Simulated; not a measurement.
# Monolayer Ti2CCl2 (M2XT2-hcp type, a generated structure): what a tunnelling microscope would see

The task: relax monolayer Ti2CCl2 (M2XT2-hcp type, a generated structure) and compute the vacuum tail of its states by energy, as an STM tip samples it.

Program: an electronic-structure code. Level of theory: DFT PBE+D3(BJ), scalar-relativistic, plane waves, PAW. These are calculated values, not measurements.

**1. The structure to begin with**

It takes space group P-3m1 (No. 164, trigonal). The conventional cell has a = 3.124 Å, b = 3.124 Å, c = 23.959 Å, α = 90.00°, β = 90.00°, γ = 120.00°. Around Ti (site symmetry 3m) lie 3 C at 2.20 Å and 3 Cl at 2.49 Å. Around C (site symmetry -3m) lie 6 Ti at 2.20 Å. Around Cl (site symmetry 3m) lie 3 Ti at 2.49 Å.

Structure file:

```cif
data_structure
_symmetry_space_group_name_H-M 'P 1'
_symmetry_Int_Tables_number 1
_cell_length_a 3.1240
_cell_length_b 3.1240
_cell_length_c 23.9586
_cell_angle_alpha 90.000
_cell_angle_beta 90.000
_cell_angle_gamma 120.000
_cell_volume 202.49
loop_
_atom_site_label
_atom_site_type_symbol
_atom_site_fract_x
_atom_site_fract_y
_atom_site_fract_z
_atom_site_occupancy
Ti1 Ti 0.33333 0.66667 0.55258 1
Ti2 Ti 0.66667 0.33333 0.44742 1
C1 C 0.00000 0.00000 0.50000 1
Cl1 Cl 0.00000 0.00000 0.62435 1
Cl2 Cl 0.00000 0.00000 0.37565 1
```

Free-standing sheet.

**2. Relaxing the sheet and its cell in the plane**

File input.yaml:

```yaml
crystal:
  lattice:
    - [3.124, 0.0, 0.0]
    - [-1.562, 2.70546336, 0.0]
    - [0.0, 0.0, 23.9585746397]
  atoms:
    - { symbol: Ti, position: [0.33333333, 0.66666667, 0.5525787598], spin: 1.0 }
    - { symbol: Ti, position: [0.66666667, 0.33333333, 0.4474212402], spin: 1.0 }
    - { symbol: C, position: [0.0, 0.0, 0.5] }
    - { symbol: Cl, position: [0.0, 0.0, 0.6243516096] }
    - { symbol: Cl, position: [0.0, 0.0, 0.3756483904] }
basis:
  ecutwfc: 420.0
  fft_grid_basis: typed
kpoints:
  mp_grid: { grid: [12, 12, 1] }
hamiltonian:
  xc: pbe
  dispersion: d3bj
  pseudopotentials: { kind: paw }
scf:
  occupations: { method: gaussian, width: 0.05 }
output:
  forces: true
  eigenvalues: true
  populations: true
  stress: true
efield:
  axis: 3
  dipole_correction: true
  ramp_width: 0.04
magnetization:
  spin_polarized: true
relax:
  adjacent_minimum: "off"
  f_tol: 0.02
  max_steps: 60
  cell: { fix: [c, alpha, beta], stress_tol: 0.05 }
```

Command:

```
> dft run input.yaml --threads 1 --pin off --max-ram 2211MiB --backend cpu --events-out ev --progress --plain --runs-dir out
```

The program printed:

```text
Warning: RAYON_NUM_THREADS=1 ignored (pool sized by the plan → 1); use --threads N
Engine: dft, aarch64-unknown-linux-gnu
Pseudopotentials: kind: paw
Pseudopotential: Ti, paw, valence charge 12, recommended cutoff 420 eV (normal), Ti.paw
Pseudopotential: C, paw, valence charge 4, recommended cutoff 420 eV (normal), C.paw
Pseudopotential: Cl, paw, valence charge 7, recommended cutoff 420 eV (normal), Cl.paw
Functional definition: PBE
  parameter kappa = 0.804
  parameter beta = 0.06672455060314922
  exchange = pbe_x(kappa = kappa, mu = beta*pi^2/3)
  correlation = pbe_c(beta = beta)
Crystal: 5 atoms, lattice volume = 202.495 Å³
Basis set: ecut = 420 eV, 3921 PW (Γ), exchange–correlation on 48×48×324 points (8 copies of the dense FFT grid, shifted against one another)
Bands: 27, of which v1, the nominal top of the filled ones, is band 21 counted from 1 (20 counted from 0)
Symmetry: 6 space group operations
k-points: 19 of 144 (time reversal used)
Non-local potential: Ti, projectors of the file, l = 0: 3, l = 1: 2, l = 2: 3, l = 3: 1
Non-local potential: C, projectors of the file, l = 0: 2, l = 1: 2, l = 2: 1
Non-local potential: Cl, projectors of the file, l = 0: 2, l = 1: 2, l = 2: 2
PAW form: soft (Blöchl's): semilocal exchange-correlation on the pseudo side does not see the compensation charge
PAW one-centre angular grid: Ti, 590 points (default); XC on 64 Gauss nodes
PAW one-centre angular grid: C, 110 points (default); XC on 64 Gauss nodes
PAW one-centre angular grid: Cl, 110 points (default); XC on 64 Gauss nodes
Initial density: superposition of atomic densities (neutral atoms: chi_scale 0, normalization atom)
Starting moments: Σ|m| = 2 μB on 2 of 5 sites
Initial wavefunctions: pseudopotential atomic-orbital guess
Functional: x = pbe(κ = 0.804, μ = 0.2195149727645171), c = pbe(β = 0.06672455060314922)
SCF iter   1: F=—  HF=-7421.665821 eV  |F-HF|=—  |Δ(HF+E_count)|=         —  Δρ=4.27e-2 (↑4.27e-2 ↓3.13e-2)  dr2=2.32e1  dr2_m=4.83e-1  M=0.458 μB ∫|m|=0.879 μB  β_m=0.39  ethr=3.10e-3  p=0.000 e·Å  D=1.40e-13 V/Å  ΔV_dip=-0.00 eV  dr2_dipole=1.12e-8  V_vac-E_F(+/−)=7.32/7.32 eV  ⟨swp⟩=8.7  Hψ=5352  notcnv=0
Mixer restart at iter 1: flushing history
efield: sawtooth ramp at fractional position 0.9800 (placed from the atoms, in the widest stretch of the axis that holds none; the zero of the levels goes with the place), width 0.0400; the density the first Hamiltonian is built on has a dipole p = 0.000 e·Å; the dipole correction subtracts the counter field D = 1.40e-13 V/Å, which shifts the + side's vacuum level by -0.00 eV against the − side's; the planar-averaged density in the ramp window peaks in size at 1.0e-6 e/Å³
preconditioner: auto → LDOS  [metal: Δε(μ)=0.013 eV  Ē_g=8.864 eV  σ=0.050 eV  W_gap=0.15  n_scr=16 (ndim 8)  ℏωp=13.3 eV  f_vac=0.611  D(μ)=1.13/eV (n_scr^D=6)]
spin=Collinear: LDOS preconditioning applied to the charge; magnetization (m = ρ↑ − ρ↓) channel mixes plain (no charge-response kernel on spin).
SCF iter   2: F=—  HF=-7416.722824 eV  |F-HF|=—  |Δ(HF+E_count)|=    4.94e0  Δρ=1.54e-2 (↑1.54e-2 ↓1.08e-2)  dr2=6.87e-1  dr2_m=1.91e-1  M=0.467 μB ∫|m|=0.761 μB  β_m=0.47  ethr=3.10e-3  p=-0.000 e·Å  D=-4.98e-5 V/Å  ΔV_dip=0.00 eV  dr2_dipole=3.26e-7  V_vac-E_F(+/−)=4.72/4.72 eV  ⟨swp⟩=3.7  Hψ=2709  notcnv=0  defer=52  κ⁻¹=1.0e0(r=1)
preconditioner: auto → none  [insulator: Δε(μ)=0.069 eV  Ē_g=8.757 eV  σ=0.050 eV  W_gap=0.63  n_scr=16 (ndim 8)  ℏωp=13.3 eV  f_vac=0.614  D(μ)=0.96/eV (n_scr^D=6)  ε∞_Penn≈3.3]
SCF iter   3: F=—  HF=-7416.586250 eV  |F-HF|=—  |Δ(HF+E_count)|=   1.37e-1  Δρ=8.42e-3 (↑6.90e-3 ↓8.42e-3)  dr2=1.37e-1  dr2_m=5.41e-2  M=0.446 μB ∫|m|=0.682 μB  β_m=0.60  ethr=1.63e-3  p=0.000 e·Å  D=1.98e-4 V/Å  ΔV_dip=-0.00 eV  dr2_dipole=4.12e-6  V_vac-E_F(+/−)=4.57/4.57 eV  ⟨swp⟩=2.2  Hψ=1699  notcnv=0  defer=52  κ⁻¹=1.6e-2(r=2)
SCF iter   4: F=—  HF=-7417.023528 eV  |F-HF|=—  |Δ(HF+E_count)|=         —  Δρ=7.97e-3 (↑7.97e-3 ↓7.63e-3)  dr2=4.41e-2  dr2_m=9.16e-2  M=0.032 μB ∫|m|=0.197 μB  β_m=0.32  ethr=3.26e-4  p=-0.001 e·Å  D=-6.65e-4 V/Å  ΔV_dip=0.02 eV  dr2_dipole=5.56e-5  V_vac-E_F(+/−)=4.38/4.36 eV  ⟨swp⟩=2.6  Hψ=1587  notcnv=0  defer=52  κ⁻¹=1.6e-2(r=2)
SCF iter   5: F=—  HF=-7417.051616 eV  |F-HF|=—  |Δ(HF+E_count)|=   2.81e-2  Δρ=4.62e-3 (↑4.62e-3 ↓4.40e-3)  dr2=1.24e-2  dr2_m=3.27e-2  M=0.018 μB ∫|m|=0.140 μB  β_m=0.32  ethr=1.05e-4  p=0.002 e·Å  D=2.04e-3 V/Å  ΔV_dip=-0.05 eV  dr2_dipole=6.03e-4  V_vac-E_F(+/−)=4.36/4.41 eV  ⟨swp⟩=2.9  Hψ=2007  notcnv=0  defer=57  κ⁻¹=1.3e-3(r=3)
SCF iter   6: F=—  HF=-7417.064492 eV  |F-HF|=—  |Δ(HF+E_count)|=   1.29e-2  Δρ=2.11e-3 (↑1.97e-3 ↓2.11e-3)  dr2=1.31e-1  dr2_m=4.19e-3  M=0.006 μB ∫|m|=0.076 μB  β_m=0.43  ethr=2.96e-5  p=-0.017 e·Å  D=-1.55e-2 V/Å  ΔV_dip=0.37 eV  dr2_dipole=3.48e-2  V_vac-E_F(+/−)=4.62/4.25 eV  ⟨swp⟩=3.8  Hψ=2210  notcnv=0  defer=58  κ⁻¹=1.3e-3(r=4)
SCF iter   7: F=—  HF=-7417.061004 eV  |F-HF|=—  |Δ(HF+E_count)|=   3.49e-3  Δρ=1.06e-3 (↑9.26e-4 ↓1.06e-3)  dr2=1.16e-3  dr2_m=1.51e-3  M=0.001 μB ∫|m|=0.052 μB  β_m=0.35  ethr=2.96e-5  p=0.001 e·Å  D=6.81e-4 V/Å  ΔV_dip=-0.02 eV  dr2_dipole=6.15e-5  V_vac-E_F(+/−)=4.45/4.46 eV  ⟨swp⟩=2.8  Hψ=1700  notcnv=0  defer=56  κ⁻¹=3.3e-5(r=5)
SCF iter   8: F=—  HF=-7417.060540 eV  |F-HF|=—  |Δ(HF+E_count)|=   4.64e-4  Δρ=4.29e-4 (↑4.29e-4 ↓3.41e-4)  dr2=1.02e-4  dr2_m=2.42e-4  M=-0.001 μB ∫|m|=0.021 μB  β_m=0.35  ethr=2.76e-6  p=-0.000 e·Å  D=-1.15e-4 V/Å  ΔV_dip=0.00 eV  dr2_dipole=2.91e-7  V_vac-E_F(+/−)=4.47/4.47 eV  ⟨swp⟩=2.4  Hψ=1912  notcnv=0  defer=56  κ⁻¹=4.9e-6(r=6)
SCF iter   9: F=—  HF=-7417.060511 eV  |F-HF|=—  |Δ(HF+E_count)|=   2.91e-5  Δρ=1.51e-4 (↑1.51e-4 ↓1.16e-4)  dr2=3.34e-5  dr2_m=2.84e-5  M=-0.001 μB ∫|m|=0.006 μB  β_m=0.34  ethr=2.43e-7  p=0.000 e·Å  D=1.65e-4 V/Å  ΔV_dip=-0.00 eV  dr2_dipole=7.86e-7  V_vac-E_F(+/−)=4.48/4.48 eV  ⟨swp⟩=2.9  Hψ=2033  notcnv=0  defer=56  κ⁻¹=1.3e-6(r=7)
SCF iter  10: F=—  HF=-7417.060527 eV  |F-HF|=—  |Δ(HF+E_count)|=   1.58e-5  Δρ=9.68e-5 (↑8.36e-5 ↓9.68e-5)  dr2=6.68e-6  dr2_m=1.35e-5  M=-0.000 μB ∫|m|=0.004 μB  β_m=0.33  ethr=7.96e-8  p=-0.000 e·Å  D=-1.38e-4 V/Å  ΔV_dip=0.00 eV  dr2_dipole=7.67e-7  V_vac-E_F(+/−)=4.47/4.47 eV  ⟨swp⟩=2.3  Hψ=1499  notcnv=0  defer=56  κ⁻¹=6.4e-7(r=8)
SCF iter  11: F=—  HF=-7417.060544 eV  |F-HF|=—  |Δ(HF+E_count)|=   1.70e-5  Δρ=3.90e-5 (↑2.93e-5 ↓3.90e-5)  dr2=4.34e-6  dr2_m=2.00e-6  M=-0.000 μB ∫|m|=0.002 μB  β_m=0.30  ethr=1.59e-8  p=0.000 e·Å  D=1.41e-5 V/Å  ΔV_dip=-0.00 eV  dr2_dipole=2.24e-8  V_vac-E_F(+/−)=4.47/4.47 eV  ⟨swp⟩=2.3  Hψ=1816  notcnv=0  defer=56  κ⁻¹=9.1e-6(r=8)
SCF iter  12: F=—  HF=-7417.060546 eV  |F-HF|=—  |Δ(HF+E_count)|=   2.12e-6  Δρ=1.82e-5 (↑1.82e-5 ↓1.62e-5)  dr2=5.27e-7  dr2_m=4.42e-7  M=0.000 μB ∫|m|=0.001 μB  β_m=0.30  ethr=1.03e-8  p=-0.000 e·Å  D=-5.98e-6 V/Å  ΔV_dip=0.00 eV  dr2_dipole=4.61e-10  V_vac-E_F(+/−)=4.47/4.47 eV  ⟨swp⟩=2.0  Hψ=1390  notcnv=0  defer=56  κ⁻¹=3.8e-6(r=8)
SCF iter  13: F=—  HF=-7417.060546 eV  |F-HF|=—  |Δ(HF+E_count)|=   5.41e-7  Δρ=9.80e-6 (↑9.80e-6 ↓9.24e-6)  dr2=1.58e-7  dr2_m=1.31e-7  M=0.000 μB ∫|m|=0.000 μB  β_m=0.35  ethr=1.25e-9  p=0.000 e·Å  D=6.78e-6 V/Å  ΔV_dip=-0.00 eV  dr2_dipole=1.16e-9  V_vac-E_F(+/−)=4.47/4.47 eV  ⟨swp⟩=2.6  Hψ=1824  notcnv=0  defer=56  κ⁻¹=5.7e-7(r=8)
SCF iter  14: F=—  HF=-7417.060546 eV  |F-HF|=—  |Δ(HF+E_count)|=   1.14e-7  Δρ=3.82e-6 (↑3.82e-6 ↓2.94e-6)  dr2=1.46e-8  dr2_m=1.76e-8  M=0.000 μB ∫|m|=0.000 μB  β_m=0.32  ethr=3.75e-10  p=-0.000 e·Å  D=-9.79e-7 V/Å  ΔV_dip=0.00 eV  dr2_dipole=2.58e-11  V_vac-E_F(+/−)=4.47/4.47 eV  ⟨swp⟩=2.1  Hψ=1770  notcnv=0  defer=56  κ⁻¹=1.4e-7(r=8)
SCF iter  15: F=—  HF=-7417.060546 eV  |F-HF|=—  |Δ(HF+E_count)|=   1.48e-8  Δρ=1.50e-6 (↑1.50e-6 ↓1.28e-6)  dr2=1.63e-9  dr2_m=2.86e-9  M=0.000 μB ∫|m|=0.000 μB  β_m=0.32  ethr=3.49e-11  p=-0.000 e·Å  D=-5.51e-7 V/Å  ΔV_dip=0.00 eV  dr2_dipole=9.48e-12  V_vac-E_F(+/−)=4.47/4.47 eV  ⟨swp⟩=2.6  Hψ=1923  notcnv=0  defer=56  κ⁻¹=1.8e-6(r=8)
SCF iter  16: F=—  HF=-7417.060546 eV  |F-HF|=—  |Δ(HF+E_count)|=   5.99e-9  Δρ=7.60e-7 (↑7.60e-7 ↓5.92e-7)  dr2=2.35e-9  dr2_m=6.67e-10  M=0.000 μB ∫|m|=0.000 μB  β_m=0.33  ethr=3.89e-12  p=0.000 e·Å  D=1.60e-6 V/Å  ΔV_dip=-0.00 eV  dr2_dipole=4.82e-10  V_vac-E_F(+/−)=4.47/4.47 eV  ⟨swp⟩=2.8  Hψ=1960  notcnv=0  defer=56  κ⁻¹=6.5e-6(r=8)
SCF iter  17: F=—  HF=-7417.060546 eV  |F-HF|=—  |Δ(HF+E_count)|=  8.24e-10  Δρ=6.47e-7 (↑5.99e-7 ↓6.47e-7)  dr2=2.58e-9  dr2_m=5.56e-10  M=0.000 μB ∫|m|=0.000 μB  β_m=0.33  ethr=3.89e-12  p=-0.000 e·Å  D=-1.73e-6 V/Å  ΔV_dip=0.00 eV  dr2_dipole=5.57e-10  V_vac-E_F(+/−)=4.47/4.47 eV  ⟨swp⟩=2.1  Hψ=1256  notcnv=0  defer=56  κ⁻¹=1.0e-5(r=8)
SCF iter  18: F=—  HF=-7417.060546 eV  |F-HF|=—  |Δ(HF+E_count)|=   1.96e-9  Δρ=2.97e-7 (↑2.97e-7 ↓2.81e-7)  dr2=4.18e-11  dr2_m=1.37e-10  M=0.000 μB ∫|m|=0.000 μB  β_m=0.30  ethr=3.89e-12  p=0.000 e·Å  D=1.16e-7 V/Å  ΔV_dip=-0.00 eV  dr2_dipole=1.28e-12  V_vac-E_F(+/−)=4.47/4.47 eV  ⟨swp⟩=2.0  Hψ=1454  notcnv=0  defer=56  κ⁻¹=2.6e-6(r=8)
SCF iter  19: F=-7417.060546 eV  HF=-7417.060546 eV  |F-HF|=5.91e-11  |Δ(HF+E_count)|=  4.91e-10  Δρ=9.75e-8 (↑8.93e-8 ↓9.75e-8)  dr2=5.22e-12  dr2_m=1.45e-11  M=0.000 μB ∫|m|=0.000 μB  ethr=1.00e-12  p=0.000 e·Å  D=2.77e-8 V/Å  ΔV_dip=-0.00 eV  dr2_dipole=3.95e-14  V_vac-E_F(+/−)=4.47/4.47 eV  ⟨swp⟩=8.9  Hψ=4392  notcnv=0
WARN: the starting moments were not kept: the SCF closed with an absolute magnetisation of 2.8e-5 μB, where they sum to 2 μB in size (2 sites). That is at most 0.1 of that sum. Measured as dr2_m measures the in/out step, that magnetisation stands 1.4e-10 eV from none, at or under the dr2_threshold of 1.0e-7 eV: it is no larger than a step whose dr2_m would equal this threshold. The system may hold no moment; this SCF shows only that its start led to no more than that. To try another start: raise the starting moments (crystal.atoms[].spin, magnetization.per_species, magnetization.initial_magnetization, or on a non-collinear deck that types none of these the spinor_matrix: blocks that start its atoms; where the total moment is fixed, keep their sum and leave initial_magnetization as it is; typed ones take the place of any that the run laid by itself, positive ones on a crystal's lanthanoids without a Hubbard term where scf.initial_density.shell_occupations: [] is typed) or, if the notice of its spin-set hold's release reads "site moments contracting" or "site moments show no strong build", lengthen the hold (scf.mixing.spin_hold: { on: { confirm: 4 } }). Each may lead to a state that holds a moment. A second SCF, from the converged charge density, with the starting moments and any scf.initial_density.shell_occupations laid on it anew, would have followed, and was not run: the deck does not ask for one (magnetization.retry_lost_moments is false, the default). To let it run, set magnetization.retry_lost_moments: true and run the deck again, where that key's refused combinations let it; where memory then withholds it, that run's warning says so.
SCF 1 converged in 19 iterations: F = -7417.060546 eV  dr2 = 5.22e-12
relax step   1: F+E_penalty+E_count = -7417.06054637 eV  Δ(F+E_penalty+E_count) = +0.000e0 eV  max|allowed force component| = 1.872e0 eV/Å  Δτ_max = 0.0000 Å  P = -1.774 GPa  Ω = 202.495 Å³  fix = [c, alpha, beta]  reactions: c -4.306 GPa  (19 SCF iters, dr2 threshold 1.00e-7 eV, accepted)
[... 25 lines left out ...]
relax step   2: F+E_penalty+E_count = -7417.19798184 eV  Δ(F+E_penalty+E_count) = -1.374e-1 eV  max|allowed force component| = 8.605e-1 eV/Å  Δτ_max = 0.1956 Å  P = +0.340 GPa  Ω = 210.343 Å³  energy of the carried Pulay correction = -1.349e-3 eV  fix = [c, alpha, beta]  reactions: c +2.649 GPa  (13 SCF iters, dr2 threshold 5.00e-7 eV, accepted)
[... 18 lines left out ...]
relax step   3: F+E_penalty+E_count = -7417.29155029 eV  Δ(F+E_penalty+E_count) = -9.357e-2 eV  max|allowed force component| = 8.920e-2 eV/Å  Δτ_max = 0.0971 Å  P = -0.175 GPa  Ω = 204.155 Å³  energy of the carried Pulay correction = -2.897e-4 eV  fix = [c, alpha, beta]  reactions: c -0.434 GPa  (10 SCF iters, dr2 threshold 5.00e-7 eV, accepted)
[... 15 lines left out ...]
relax step   4: F+E_penalty+E_count = -7417.29272667 eV  Δ(F+E_penalty+E_count) = -1.176e-3 eV  max|allowed force component| = 1.498e-2 eV/Å  Δτ_max = 0.0115 Å  P = -0.045 GPa  Ω = 204.399 Å³  energy of the carried Pulay correction = -3.321e-4 eV  fix = [c, alpha, beta]  reactions: c -0.083 GPa  (9 SCF iters, dr2 threshold 4.97e-7 eV, accepted)
[... 15 lines left out ...]
relax step   5: F+E_penalty+E_count = -7417.29304407 eV  Δ(F+E_penalty+E_count) = -3.174e-4 eV  max|allowed force component| = 1.494e-2 eV/Å  Δτ_max = 0.0000 Å  P = -0.042 GPa  Ω = 204.399 Å³  fix = [c, alpha, beta]  reactions: c -0.081 GPa  stress off target by 2.21e-2 GPa on what of the cell is left free  SCF on the basis re-selected at this cell (its energy is not comparable with the rows above)  (8 SCF iters)
basis re-selected at this cell: Δ(F+E_penalty+E_count) = -3.174e-4 eV, ΔP = +0.003 GPa vs the last step (what re-selecting the basis moved, of the pressure what is left beyond the Pulay correction that the steps carried, after the strain that the cell walked since its last selection, with what the two solves' SCF thresholds leave and, on support functions, any second-order correction that the steps lacked; it is no measure of the basis error at this ecutwfc). This SCF's stress stands 2.21e-2 GPa from its target on what of the cell is left free (relax.cell.stress_tol is 5.00e-2 GPa) and its largest allowed force component is 1.49e-2 eV/Å (relax.f_tol is 2.00e-2 eV/Å): within both
SCF converged after 8 iterations
Stability not checked: this state was not tested for a lower state beside it, because the mixer in use, unlike msr1, does not test its closes by its own steps (another_mixer; see scf.mixing.algorithm and scf.lower_state_search)
Magnetization: 0.0000 μB (21.0000 up, 21.0000 down)
Absolute magnetization: 0.0000 μB (∫|ρ↑−ρ↓|, with the PAW one-centre terms)
Spin contamination: 0.0000 ħ² per cell (⟨S²⟩ above its minimum at these occupations)
Per-site moments (μB) at R_I (Å): [(4.590615363321353e-11, 0.8844438706027329), (2.7010430339069424e-9, 0.8844438576308056), (2.6846767503780324e-8, 0.8844438576308056), (-8.4324262713521e-9, 1.0315092653603644), (-5.628259591068013e-9, 1.0315092400821428)]
Free energy (F): -7417.293044 eV
Harris-Foulkes:  -7417.293044 eV  (|F-HF|=6.75e-9)
Internal energy: -7417.291322 eV  (E = F + TS)
E sigma→0 (E₀):  -7417.292183 eV
Entropy (-TS):   -0.001722 eV (-0.344 meV/atom)
Fermi energy:    1.282230 eV
Dipole field:    D = 0.000001 V/Å  (p = 0.000002 e·Å, saw-weighted, corrected)
Work function:   Φ+ = 4.4031 eV   Φ− = 4.4031 eV
Levels:          The Fermi level and band energies are counted from a zero that moves with the ramp; work functions are not
--- Per-component energies (eV) ---
  E_band       = -755.869155
  E_kinetic    = 961.669567
  E_local      = -41053.501749  (includes V_loc(G=0)·N_el)
  E_nonlocal   = 97.326229
  E_hartree    = 20065.703399
  E_xc         = -461.112942
  E_vxc        = -552.876447  (∫ρ·V_xc dr)
  E_paw        = -3511.503531  (= ΣΔE_a)
  E_vpaw       = -339.893689  (= ΣTr[D̂ρ^β])
  E_aug_tail   = 0.000427  (compensation charges beyond the density's cutoff)
  E_efield     = 0.000000  (sawtooth field / dipole correction)
  E_vefield    = 0.000000  (∫n·V_field dr)
  E_ewald      = 16485.723422
  E_disp       = -1.596145  (pairwise vdW)
  E_smearing   = -0.001722  (= −TS)
  E_closure    = 0.000000  (closes the sum)
  Σ components = -7417.293044   (vs F -7417.293044, Δ=0.00e0)
--- Forces (eV/Å), atoms counted from 1 ---
  atom   1  Ti     0.00000000    -0.00000000    -0.00505080
  atom   2  Ti     0.00000000     0.00000000     0.00505042
  atom   3  C      0.00000000    -0.00000000    -0.00000070
  atom   4  Cl     0.00000000    -0.00000000    -0.01494226
  atom   5  Cl     0.00000000     0.00000000     0.01494133
  max |Σ_I F_I| component: 2.01e-6 eV/Å
--- Stress (GPa, compression-positive) ---
       -0.022144       0.000000       0.000000
        0.000000      -0.022144      -0.000000
        0.000000      -0.000000      -0.081011
  P = ⅓ Tr σ = -0.0418 GPa (-0.418 kbar)
--- Band table (eV; the first three rows and the last of 38) ---
  k-point 0 ↑: bands = ["-56.2281", "-56.1661", "-32.7653", "-32.4376", "-32.3178", "-32.3178", "-32.2696", "-32.2696", "-16.3307", "-16.2818", "-10.3560", "-5.7901", "-4.2518", "-2.1570", "-2.1570", "-2.0699", "-1.9463", "-1.9463", "-1.3969", "-1.3969", "1.1833", "1.7869", "1.7869", "2.0658", "2.0658", "3.2799", "3.2799"]
[... 3 lines left out ...]
--- Relaxed structure (4 steps of the walk, 4 accepted, 1 SCFs on fresh bases) ---
  F+E_penalty+E_count = -7417.29304407 eV   max|allowed force component| = 1.494e-2 eV/Å   (the final SCF, on the basis selected at the relaxed cell)
  cell:  # Å, volume = 204.3989 Å³
    - [3.1386545482584327, 1.0846545202568005e-18, -2.202457395886001e-81]
    - [-1.5693272741292164, 2.718154572495374, 1.1133975659422998e-81]
    - [-1.6891081921884512e-80, 1.0776295716132541e-82, 23.9585746397]
  atoms:
    - { symbol: Ti, position: [0.3333333333333332, 0.6666666666666664, 0.5478354480139204] }
    - { symbol: Ti, position: [0.6666666666666665, 0.3333333333333332, 0.4521645509925109] }
    - { symbol: C, position: [9.789272902964228e-25, -9.329441095354145e-30, 0.49999999827542285] }
    - { symbol: Cl, position: [2.606537552944551e-18, 2.334424687986527e-30, 0.6197596816672051] }
    - { symbol: Cl, position: [-2.6065390958572548e-18, 2.3311026422311395e-30, 0.3802403210509406] }
--- Löwdin populations: 5 sites ---
  site symbol       q [e]    m [muB]
     0     Ti     11.2664     0.0000
     1     Ti     11.2664     0.0000
     2      C      4.8104     0.0000
     3     Cl      7.2179    -0.0000
     4     Cl      7.2179    -0.0000
  spilling = 0.005263 (of n_electrons = 42.000000)
```

Run time: 4.6 min. Hardware: 1 thread of Arm Neoverse N1, shared host; peak memory 0.53 GiB.

Step by step:

| step | E - E(step 1) (eV/cell) | largest force component (eV/Å) |
| --- | --- | --- |
| 1 | 0.0000 | 1.8720 |
| 2 | -0.1374 | 0.8605 |
| 3 | -0.2310 | 0.0892 |
| 4 | -0.2322 | 0.0150 |
| 5 | -0.2325 | 0.0149 |

Step 1 is the start. Step 5 repeats the geometry before it on a plane-wave basis chosen anew for that cell, so its energy need not be comparable with the rows above.

|  | before | after | change |
| --- | --- | --- | --- |
| a (Å) | 3.124 | 3.139 | +0.5 % |
| b (Å) | 3.124 | 3.139 | +0.5 % |
| γ (°) | 120.00 | 120.00 | -0.0 % |
| thickness between outer atoms (Å) | 5.959 | 5.739 | -3.7 % |

A dipole layer in the vacuum cancels the field that periodic copies would set up if the slab's two faces differ.

Read from this run: work function 4.40 eV.

**3. The cell for the images**

Clean surface before relaxation. Its planes from the bottom up:

```tsv
plane	atoms per cell	height over the lowest (Å)
1	Cl	0.00
2	Ti	1.72
3	C	2.87
4	Ti	4.02
5	Cl	5.74
```

(Part 1 of 2 ends here.)
